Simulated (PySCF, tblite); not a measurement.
# C6H11BrOSi: geometry, infrared bands and NMR shifts

Wanted: the infrared bands and NMR shifts of C6H11BrOSi (`CC#CC[Si@@H](Br)OCC`), by calculation.

Programs: tblite 0.8.0 and PySCF 2.14.0, with density-fitted response routines of our own. Each step states its level of theory. These are calculated values for one molecule in the gas phase, unless marked as measured. Atoms count from 0, in the outputs and in this text.

**1. The starting structure**

20 atoms, charge 0, multiplicity 1; geometry from: force field or distance geometry start.

Bonds of the start (Å): C0–C1 1.46, C1–C2 1.22, C2–C3 1.48, C3–Si4 1.87, Si4–Br5 2.24, Si4–O6 1.74, O6–C7 1.40, C7–C8 1.49, C0–H9 1.13, C0–H10 1.10, C0–H11 1.11, C3–H12 1.13, C3–H13 1.11, Si4–H14 1.49, C7–H15 1.13, C7–H16 1.11, C8–H17 1.10, C8–H18 1.12, C8–H19 1.11.

**2. Optimising the geometry with GFN2-xTB**

Job settings and geometry (Å):

```
{"job": {"kind": "relax", "xc": "GFN2-xTB", "basis": "xTB"}, "charge": 0, "multiplicity": 1}
C     -4.793400    -0.548900     0.064600
C     -3.404300    -0.590400    -0.366900
C     -2.232300    -0.625100    -0.701300
C     -0.830000    -0.634500    -1.160400
Si     0.281500     0.036200     0.186700
Br     0.411600    -1.329600     1.956500
O      1.876900     0.212000    -0.483000
C      2.775400     0.283500     0.592600
C      4.153200     0.423300     0.030700
H     -5.327400    -1.530800    -0.098700
H     -4.843500    -0.330600     1.140000
H     -5.334000     0.278200    -0.448600
H     -0.537100    -1.689500    -1.422200
H     -0.752500    -0.027100    -2.084300
H     -0.183200     1.401300     0.550100
H      2.676700    -0.637400     1.246000
H      2.526300     1.126400     1.266100
H      4.140200     0.793900    -1.005300
H      4.717900     1.132500     0.683000
H      4.672800    -0.552000     0.051400
```

On the command line:

```bash
OMP_NUM_THREADS=1 python probes_run.py task.json out
```

The driver reads the jobs from task.json and runs them one after another.

The program printed:

```text
step      E/eV     max force
  0    -771.33256    3.327
  1    -771.57519    3.817
  2    -771.52058    4.136
  3    -771.76535    0.701
  4    -771.79889    0.538
  5    -771.84405    0.549
  6    -771.86605    0.378
  7    -771.89188    0.506
  8    -771.91308    0.561
  9    -771.93367    0.435
 10    -771.94838    0.262
 11    -771.96142    0.212
 12    -771.97218    0.278
 13    -771.98164    0.301
 14    -771.99137    0.263
 15    -772.00003    0.202
 16    -772.00650    0.213
 17    -772.01242    0.207
 18    -772.01844    0.188
 19    -772.02409    0.168
 20    -772.02959    0.144
 21    -772.03564    0.200
 22    -772.04345    0.278
 23    -772.05302    0.279
 24    -772.06094    0.172
 25    -772.06580    0.140
 26    -772.06913    0.140
 27    -772.07196    0.138
 28    -772.07515    0.125
 29    -772.07893    0.116
 30    -772.08249    0.115
 31    -772.08532    0.107
 32    -772.08772    0.094
 33    -772.09007    0.108
 34    -772.09211    0.112
 35    -772.09371    0.115
 36    -772.09500    0.091
 37    -772.09623    0.086
 38    -772.09737    0.065
 39    -772.09820    0.061
 40    -772.09871    0.057
 41    -772.09952    0.063
 42    -772.10036    0.069
 43    -772.10112    0.054
 44    -772.10168    0.056
 45    -772.10219    0.052
 46    -772.10278    0.055
 47    -772.10345    0.055
 48    -772.10406    0.053
 49    -772.10458    0.053
 50    -772.10512    0.055
 51    -772.10581    0.065
 52    -772.10661    0.082
 53    -772.10739    0.068
 54    -772.10812    0.069
 55    -772.10893    0.076
 56    -772.11001    0.071
 57    -772.11131    0.071
 58    -772.11262    0.075
 59    -772.11379    0.078
 60    -772.11492    0.071
 61    -772.11604    0.078
 62    -772.11628    0.155
 63    -772.11753    0.069
 64    -772.11798    0.045
 65    -772.11844    0.036
 66    -772.11878    0.041
 67    -772.11933    0.037
 68    -772.11981    0.042
 69    -772.12019    0.041
 70    -772.12053    0.038
 71    -772.12091    0.040
 72    -772.12126    0.030
 73    -772.12148    0.024
 74    -772.12160    0.027
 75    -772.12168    0.024
 76    -772.12180    0.021
 77    -772.12200    0.027
 78    -772.12222    0.031
 79    -772.12241    0.034
 80    -772.12255    0.026
 81    -772.12268    0.028
 82    -772.12281    0.038
 83    -772.12293    0.033
 84    -772.12301    0.018
 85    -772.12306    0.016
 86    -772.12311    0.017
 87    -772.12317    0.021
 88    -772.12323    0.018
 89    -772.12328    0.015
 90    -772.12332    0.016
 91    -772.12339    0.024
 92    -772.12349    0.034
 93    -772.12362    0.033
 94    -772.12373    0.030
 95    -772.12380    0.025
 96    -772.12388    0.026
 97    -772.12399    0.031
 98    -772.12417    0.037
 99    -772.12437    0.032
100    -772.12456    0.042
101    -772.12474    0.041
102    -772.12500    0.044
103    -772.12537    0.049
104    -772.12579    0.048
105    -772.12602    0.097
106    -772.12603    0.176
107    -772.12622    0.025
108    -772.12629    0.029
109    -772.12641    0.052
110    -772.12648    0.037
111    -772.12655    0.022
112    -772.12665    0.038
113    -772.12681    0.069
114    -772.12695    0.067
115    -772.12702    0.029
116    -772.12704    0.010
```

The steps of the relaxation: (not every step is listed) (the energy doesn't fall at every step)

```csv
step,energy from step 0 (eV),largest force (eV/Å)
0,0.0000,3.3267
1,-0.2426,3.8172
2,-0.1880,4.1365
3,-0.4328,0.7010
4,-0.4663,0.5376
5,-0.5115,0.5493
6,-0.5335,0.3778
7,-0.5593,0.5060
8,-0.5805,0.5612
18,-0.6859,0.1878
28,-0.7426,0.1245
38,-0.7648,0.0649
48,-0.7715,0.0529
58,-0.7801,0.0746
68,-0.7873,0.0425
78,-0.7897,0.0311
88,-0.7907,0.0176
98,-0.7916,0.0368
108,-0.7937,0.0287
111,-0.7940,0.0216
112,-0.7941,0.0381
113,-0.7943,0.0694
114,-0.7944,0.0673
115,-0.7945,0.0291
116,-0.7945,0.0095
```

Distances of close pairs at the start and the end, largest changes first:

```csv
bond,before (Å),after (Å),change (Å)
Si4–O6,1.739,1.608,-0.131
C0–H9,1.130,1.090,-0.040
C7–H15,1.133,1.097,-0.037
C3–H12,1.126,1.094,-0.032
C8–H18,1.117,1.086,-0.031
C2–C3,1.476,1.445,-0.031
Si4–H14,1.487,1.457,-0.030
C7–C8,1.495,1.518,+0.024
```

The next job starts from the end point, and lists it.

**3. Infrared spectrum with GFN2-xTB**

Job settings and geometry (Å):

```
{"job": {"kind": "ir", "xc": "GFN2-xTB", "basis": "xTB"}, "charge": 0, "multiplicity": 1}
C     -4.761965    -0.651023    -0.103125
C     -3.351857    -0.614836    -0.427354
C     -2.191650    -0.589516    -0.726018
C     -0.777052    -0.550827    -1.017433
Si     0.177776     0.139669     0.461875
Br     0.053171    -1.255705     2.189010
O      1.706161     0.197822    -0.034837
C      2.877891     0.434623     0.700803
C      4.085408     0.272817    -0.204892
H     -5.190288    -1.608635    -0.398479
H     -4.899780    -0.520630     0.970058
H     -5.286839     0.147693    -0.627507
H     -0.431862    -1.560392    -1.258404
H     -0.603431     0.072820    -1.896592
H     -0.315647     1.401535     0.997509
H      2.925480    -0.272266     1.537944
H      2.840024     1.448990     1.113871
H      4.031505     0.981161    -1.027787
H      4.994357     0.451856     0.361729
H      4.113451    -0.733869    -0.613405
```

The program printed:

```text
mode    cm-1     km/mol
  1     -21.2      0.08
  2      16.9      0.51
  3      26.4      1.62
  4      46.3      0.18
  5      70.2      4.39
  6     101.3      0.61
  7     128.4      3.10
  8     195.6     10.10
  9     217.6      5.45
 10     230.0     13.38
 11     241.1      7.95
 12     250.0     12.11
 13     298.0      0.07
 14     334.8      5.87
 15     398.2      1.08
 16     411.8     25.83
 17     665.6    133.33
 18     693.1    106.16
 19     741.6     61.22
 20     771.3    144.62
 21     788.6    163.00
 22     825.1     41.71
 23     829.4      4.03
 24    1014.1     52.98
 25    1023.4     14.58
 26    1027.2      8.66
 27    1100.7     19.01
 28    1107.8      5.36
 29    1144.9     13.22
 30    1151.5    349.52
 31    1185.6      3.39
 32    1245.7     68.14
 33    1269.8      2.89
 34    1351.5      2.83
 35    1392.9      3.60
 36    1402.4      9.68
 37    1429.9      7.06
 38    1457.8      4.45
 39    1459.7      4.39
 40    1475.0      4.38
 41    1485.7      1.51
 42    1491.3      3.33
 43    2309.7    231.89
 44    2421.4      0.31
 45    2907.4     39.78
 46    2929.3     42.17
 47    2937.9     31.74
 48    2963.2     29.27
 49    2998.6     28.42
 50    3001.3     23.83
 51    3009.5     28.77
 52    3044.4     22.40
 53    3049.5     12.92
 54    3053.3     26.48
```

Which atoms move in the most intense modes:

```csv
cm⁻¹,km/mol,atoms
666,133.3,H14 75 %
693,106.2,H14 86 %
742,61.2,"C3 49 %, Si4 22 %, C0 12 %"
771,144.6,"C3 23 %, H13 22 %, H12 20 %, H14 17 %"
789,163.0,"O6 25 %, Si4 23 %, C7 17 %, H18 11 %"
1152,349.5,"O6 49 %, C7 34 %"
1246,68.1,"C3 38 %, C1 16 %, C2 16 %"
2310,231.9,H14 97 %
```

**4. Nuclear shieldings: PBE0/pcSseg-1**

Settings changed since step 3:

```diff
@@ -1,2 +1,2 @@
-{"job": {"kind": "ir", "xc": "GFN2-xTB", "basis": "xTB"}, "charge": 0, "multiplicity": 1}
+{"job": {"kind": "nmr", "xc": "PBE0", "basis": "pcSseg-1"}, "charge": 0, "multiplicity": 1}
 C     -4.761965    -0.651023    -0.103125
```

Method: GIAO PBE0/pcSseg-1 NMR shielding, non-relativistic, gas phase.

The program printed:

```text
coarse grid: 77200 points
cycle   1  E = -3172.9351627873  dE = -1.012e-01  |g| = 1.001e+00  |ddm| = 4.463e+00
cycle   2  E = -3172.8240694737  dE =  1.111e-01  |g| = 1.134e+00  |ddm| = 1.790e+00
cycle   3  E = -3173.0420221200  dE = -2.180e-01  |g| = 2.952e-01  |ddm| = 1.248e+00
cycle   4  E = -3173.0563688515  dE = -1.435e-02  |g| = 6.116e-02  |ddm| = 2.730e-01
cycle   5  E = -3173.0571935628  dE = -8.247e-04  |g| = 1.842e-02  |ddm| = 8.122e-02
cycle   6  E = -3173.0572478424  dE = -5.428e-05  |g| = 1.035e-02  |ddm| = 2.064e-02
cycle   7  E = -3173.0572733391  dE = -2.550e-05  |g| = 1.970e-03  |ddm| = 8.932e-03
cycle   8  E = -3173.0572741270  dE = -7.879e-07  |g| = 4.758e-04  |ddm| = 1.911e-03
final grid: 162552 points
cycle   9  E = -3173.0572291851  dE = -1.798e-08  |g| = 6.243e-04  |ddm| = 2.507e-03
cycle  10  E = -3173.0572290856  dE =  9.951e-08  |g| = 9.059e-04  |ddm| = 1.553e-03
cycle  11  E = -3173.0572292611  dE = -1.755e-07  |g| = 2.168e-04  |ddm| = 8.866e-04
cycle  12  E = -3173.0572292725  dE = -1.138e-08  |g| = 1.166e-05  |ddm| = 1.741e-04
cycle  13  E = -3173.0572292725  dE = -2.365e-11  |g| = 3.635e-06  |ddm| = 1.681e-05
converged SCF energy = -3173.0572292725

GIAO shielding tensors (ppm)
atom      isotropic    diamagn.    paramagn.     s11        s22        s33       span
  0 C      182.102     253.149     -71.047    174.418    174.678    197.211     22.793
  1 C      103.707     269.160    -165.453     17.451     19.009    274.661    257.211
  2 C      109.443     261.948    -152.505     25.459     28.488    274.381    248.923
  3 C      175.090     259.803     -84.713    161.864    175.682    187.723     25.859
  4 Si     352.821     881.952    -529.131    320.091    344.037    394.336     74.246
  5 Br    2619.883    3128.480    -508.597   2387.805   2562.104   2909.738    521.933
  6 O      264.280     404.107    -139.826    225.192    264.384    303.264     78.072
  7 C      124.567     241.567    -117.001     95.322    111.226    167.153     71.831
  8 C      167.142     245.384     -78.242    149.873    165.172    186.382     36.509
  9 H       29.743      26.235       3.508     24.479     27.824     36.925     12.446
 10 H       29.758      30.801      -1.044     24.106     28.941     36.226     12.120
 11 H       29.788      27.554       2.234     24.433     27.855     37.076     12.643
 12 H       29.543      31.896      -2.353     25.181     28.826     34.623      9.442
 13 H       29.620      32.281      -2.661     23.331     29.431     36.097     12.766
 14 H       26.024      31.723      -5.699     22.478     23.602     31.993      9.515
 15 H       27.497      29.934      -2.437     20.825     29.857     31.810     10.985
 16 H       27.876      29.519      -1.643     22.621     27.717     33.289     10.668
 17 H       30.216      28.638       1.579     26.220     28.521     35.908      9.688
 18 H       30.714      25.109       5.605     26.491     27.621     38.031     11.540
 19 H       30.251      28.901       1.350     26.222     29.191     35.339      9.117
```

Run time: 4.4 min. Hardware: 1 thread of Intel Xeon at 2.50GHz, shared host; peak memory 1.1 GiB.

Shifts follow as δ = σ(reference) − σ, with reference shieldings (ppm) from runs at the same level and on the same kind of geometry: 1H TMS 31.72, 13C TMS 186.9, 29Si TMS 349.2, 17O H2O 336.1, 79Br HBr 2622. The references are single molecules in the gas phase, so shifts against H2O, NH3, PH3, H3PO4 or CFCl3 are not on the usual liquid scales and can be off by tens of ppm. Atoms listed in one row are averaged.

```csv
atoms,environment,σ (ppm),δ (ppm),δ scaled to CDCl3
C1,alkyne carbon,103.7,83.2,79.3
C2,alkyne carbon,109.4,77.5,73.7
C7,sp3 CH2 bonded to O,124.6,62.4,58.9
C8,methyl carbon,167.1,19.8,17.4
C3,propargylic sp3 CH2 bonded to Si,175.1,11.8,9.6
C0,propargylic methyl carbon,182.1,4.8,2.8
H14,"hydrogen on a silicon bonded to C, Br, O",26.02,5.69,–
H15,hydrogen on an sp3 CH2 bonded to O,27.50,4.22,4.08
H16,hydrogen on an sp3 CH2 bonded to O,27.88,3.84,3.73
H12,hydrogen on a propargylic sp3 CH2 bonded to Si,29.54,2.17,2.15
H13,hydrogen on a propargylic sp3 CH2 bonded to Si,29.62,2.10,2.08
"H9, H10, H11",hydrogen on a propargylic methyl carbon,29.76,1.95,1.95
"H17, H18, H19",hydrogen on a methyl carbon,30.39,1.32,1.35
Si4,"silicon bonded to C, Br, O, H",352.8,-3.7,–
Br5,bromine bonded to Si,2620,2,–
O6,"oxygen bonded to C, Si",264.3,71.8,–
```

The scaled column applies a straight-line fit of computed shieldings to shifts measured in CDCl3, with any fitted terms for Cl, Br or S neighbours (root-mean-square error 0.16 ppm for H, 1.9 ppm for C).

Charges from the same density, by scheme (e):

```csv
atoms,Mulliken,IAO,Hirshfeld,ESP fit
C0,-0.19,-0.43,-0.10,-0.52
C1,-0.28,-0.06,-0.06,0.09
C2,-0.11,-0.08,-0.08,-0.27
C3,-0.48,-0.57,-0.15,-0.14
Si4,1.05,1.11,0.41,0.35
Br5,-0.40,-0.29,-0.12,-0.17
O6,-0.63,-0.64,-0.22,-0.40
C7,0.03,-0.04,0.01,0.41
C8,-0.28,-0.42,-0.12,-0.41
```

Mayer bond orders: C0–C1 1.23, C1–C2 2.58, C2–C3 1.15, C3–Si4 0.89, Si4–Br5 0.90, Si4–O6 1.03, O6–C7 0.86, C7–C8 1.07.

The fields below are evaluated on a grid from the run's orbitals.

Frontier orbitals at PBE0/pcSseg-1, with the share of their density that lies nearest to each atom:

```csv
orbital,energy (eV),lies on
HOMO,-7.06,"C1, C2 about 35 % each; C3 7 %"
LUMO,0.87,Si4 28 %; H14 19 %; Br5 18 %
```

ELF in a plane through or near 10 of the atoms.

Ten even steps from ' ' (0.00) to '@' (1.00):
```
                                                        
                                                        
                          ....                          
                        ::----::                        
                        ::----::          ....          
                ..      ..::::..          @@@@**        
              ..====    ::==--..          @@@@@@..      
        **++  ::****........::..    --::..@@@@%%..      
      ==@@@@====....==**..%%....  --**++==%%%%==        
      ##@@@@%%%%::==##%%::%%..++..**%%**##..::==..      
      ++@@@@==::##==**++++::@@%%##--**::::++++++..      
      ..++**==--::..%%%%::++%%--%%::::##++====--        
          ::****..  ****  ::**--##**##%%**......        
          ..--==    ::..  ::##%%++==****==              
                          ::##%%--  ::--..              
                            ==++..                      
                                                        
                                                        
                                                        
                                                        
```
The map spans 15.9 Å across and 9.1 Å up, centred on the molecule. Atoms in the plane (x, y in Å): C0 (4.8, 0.2), C1 (3.4, -0.3), C2 (2.3, -0.6), C3 (0.9, -1.0), Si4 (-0.2, 0.5), O6 (-1.7, -0.1), C7 (-3.0, 0.6), C8 (-4.1, -0.4), H10 (4.9, 1.2), H18 (-5.0, 0.1).

log10 of the density (e/Å³) in the same plane.

Ten even steps from '0' (-4.0) to '9' (1.5):
```
0000000000000000000000000000
0000000000001211000000000000
0000000000123333200000000000
0000000111233443210001100000
0000001233334444320012321000
0000012344344554321234432000
0001233566445665433346653100
0002344677556665444457754200
0013555687666975455667764210
0013577777887976566777864310
0013577776886677777977764310
0013467765776678787776654210
0012456654555578777665543200
0001345543444567666554332100
0000233432223456544432211000
0000122221002344433321000000
0000001100001233321110000000
0000000000000112110000000000
0000000000000000000000000000
0000000000000000000000000000
```
The map spans 15.9 Å across and 9.1 Å up, centred on the molecule. Atoms in the plane (x, y in Å): C0 (4.8, 0.2), C1 (3.4, -0.3), C2 (2.3, -0.6), C3 (0.9, -1.0), Si4 (-0.2, 0.5), O6 (-1.7, -0.1), C7 (-3.0, 0.6), C8 (-4.1, -0.4), H10 (4.9, 1.2), H18 (-5.0, 0.1).

On the surface of density 0.002 e/bohr³ the electrostatic potential runs from -0.93 V near C2 to 0.93 V near H14.

**5. Summary of results**

| quantity | value |
| --- | --- |
| strongest single infrared mode (GFN2-xTB) | 1152 cm⁻¹, 350 km/mol |
| zero-point energy (GFN2-xTB) | 96.0 kcal/mol |
| 13C shifts against TMS (PBE0/pcSseg-1) | 83.2, 77.5, 62.4, 19.8, 11.8, 4.8 ppm |
| 1H shifts against TMS (PBE0/pcSseg-1, means over atoms taken as alike) | 5.69, 4.22, 3.84, 2.17, 2.10, 1.95, 1.32 ppm |
| 29Si shifts against TMS (PBE0/pcSseg-1) | -3.7 ppm |
| 79Br shifts against HBr (PBE0/pcSseg-1) | 2 ppm |
| 17O shifts against H2O (PBE0/pcSseg-1) | 71.8 ppm |
| surface potential, least and greatest | -0.93 V and 0.93 V |

In words: Over 116 steps the energy fell by 0.794 eV; of the close pairs, Si4–O6 changed most, 1.739 to 1.608 Å. The lowest mode is imaginary (21i cm⁻¹), so the xTB geometry is not a minimum. The strongest single mode, at 1152 cm⁻¹, moves mainly O6 and C7. Unscaled tight-binding wavenumbers are off by several per cent, some by more. Its intensities can rank the bands wrongly. At PBE0/pcSseg-1: The largest span, 522 ppm, is at Br5, where the paramagnetic term is -509 ppm. Spin-orbit coupling is left out, which matters for shieldings and couplings at and beside the heavy atoms.
